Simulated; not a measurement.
# Cs2Se: the cost of one run

Program: an electronic-structure code. Level of theory: DFT PBE, scalar-relativistic, plane waves, PAW. These are calculated values, not measurements.

## Step 1: The starting structure

It takes space group Fd-3m (No. 227, cubic). The conventional cell has a = 9.938 Å, b = 9.938 Å, c = 9.938 Å, α = 90.00°, β = 90.00°, γ = 90.00°. Cs (site symmetry -3m) has 6 Cs at 3.51 Å and 6 Se at 4.12 Å as nearest neighbours. Around Se (site symmetry -43m) lie 12 Cs at 4.12 Å.

Coordinates:

```cif
data_structure
_symmetry_space_group_name_H-M 'Fd-3m:1'
_symmetry_Int_Tables_number 227
_cell_length_a 9.9379
_cell_length_b 9.9379
_cell_length_c 9.9379
_cell_angle_alpha 90.000
_cell_angle_beta 90.000
_cell_angle_gamma 90.000
_cell_volume 981.47
loop_
_atom_site_label
_atom_site_type_symbol
_atom_site_symmetry_multiplicity
_atom_site_Wyckoff_symbol
_atom_site_fract_x
_atom_site_fract_y
_atom_site_fract_z
_atom_site_occupancy
Cs1 Cs 16 d 0.12500 0.62500 0.12500 1
Se1 Se 8 a 0.50000 0.00000 0.50000 1
```

The cell is invented: species swapped into a database cell of PrPt2 (Fd-3m, No. 227), with Se on the Pr sites and Cs on the Pt sites. The dimensions are guesses.

## Step 2: A first look at the guess

input.yaml reads:

```yaml
crystal:
  lattice:
    - [0.0, 4.96892726, 4.96892726]
    - [4.96892726, 0.0, 4.96892726]
    - [4.96892726, 4.96892726, 0.0]
  atoms:
    - { symbol: Cs, position: [0.125, 0.125, 0.125] }
    - { symbol: Cs, position: [0.625, 0.125, 0.125] }
    - { symbol: Cs, position: [0.125, 0.125, 0.625] }
    - { symbol: Cs, position: [0.125, 0.625, 0.125] }
    - { symbol: Se, position: [0.5, 0.5, 0.5] }
    - { symbol: Se, position: [0.75, 0.75, 0.75] }
basis:
  ecutwfc: 420
kpoints:
  mp_grid: { grid: [4, 4, 4] }
hamiltonian:
  xc: pbe
scf:
  occupations: { method: gaussian, width: 0.1 }
  lower_state_search: "off"
output:
  forces: true
  stress: true
  eigenvalues: true
```

Run with:

```console
$ dft run input.yaml --threads 1 --pin off --max-ram 2560MiB --backend cpu --events-out ev --progress --plain --runs-dir out
```

Q: Estimate wall time and peak memory on 1 thread of AMD EPYC 9R45 (Zen 5), shared host.

About 1.8 s, with a peak of 0.52 GiB.
